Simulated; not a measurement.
# SrGaSnH: the cost of one run

Computed with an electronic-structure code (DFT PBEsol, scalar-relativistic, plane waves, PAW, unless a step's input says otherwise).

1 further run of the same task is left out (set aside as unsound or not needed).

## (1) Starting point

Symmetry: P3m1, No. 156, trigonal system. Conventional cell: a = 4.483 Å, b = 4.483 Å, c = 5.191 Å, α = 90.00°, β = 90.00°, γ = 120.00°. Sr (site symmetry 3m) is surrounded by 3 H at 2.61 Å. Ga (site symmetry 3m) is surrounded by 1 H at 1.74 Å. Around Sn (site symmetry 3m) lie 3 Ga at 2.70 Å. Around H (site symmetry 3m) lie 1 Ga at 1.74 Å.

Structure file:

```cif
data_structure
_symmetry_space_group_name_H-M 'P 1'
_symmetry_Int_Tables_number 1
_cell_length_a 4.4829
_cell_length_b 4.4829
_cell_length_c 5.1912
_cell_angle_alpha 90.000
_cell_angle_beta 90.000
_cell_angle_gamma 120.000
_cell_volume 90.35
loop_
_atom_site_label
_atom_site_type_symbol
_atom_site_fract_x
_atom_site_fract_y
_atom_site_fract_z
_atom_site_occupancy
Sr1 Sr 0.00000 0.00000 0.00000 1
Ga1 Ga 0.66667 0.33333 0.60060 1
Sn1 Sn 0.33333 0.66667 0.45210 1
H1 H 0.66667 0.33333 0.93660 1
```

The structure comes from the Crystallography Open Database.

## (2) Functional and cell changed: PBE

Against the listed cell: strain xx, yy, zz, yz, xz, xy = -1.9, -1.9, +4.1, +0.0, +0.0, +0.0 %; atoms moved by 0.06 Å root mean square, at most 0.10 Å.

File input.yaml:

```yaml
crystal:
  lattice:
    - [4.3978613909, 0.0, 0.0]
    - [-2.1989306954, 3.8086596868, 0.0]
    - [0.0, 0.0, 5.404194936]
  atoms:
    - { symbol: Sr, position: [0.0, 0.0, 0.0192992227] }
    - { symbol: Ga, position: [0.6666666667, 0.3333333333, 0.5894690324] }
    - { symbol: Sn, position: [0.3333333333, 0.6666666667, 0.4464939013] }
    - { symbol: H, position: [0.6666666667, 0.3333333333, 0.9340378436] }
basis:
  ecutwfc: 420
kpoints:
  mp_grid: { grid: [9, 9, 8] }
hamiltonian:
  xc: pbe
scf:
  occupations: { method: gaussian, width: 0.05 }
output:
  forces: true
  stress: true
  eigenvalues: true
```

Q: Estimate wall time and peak memory on 1 thread of an Arm CPU, shared host.

About 21 s, with a peak of 0.42 GiB.
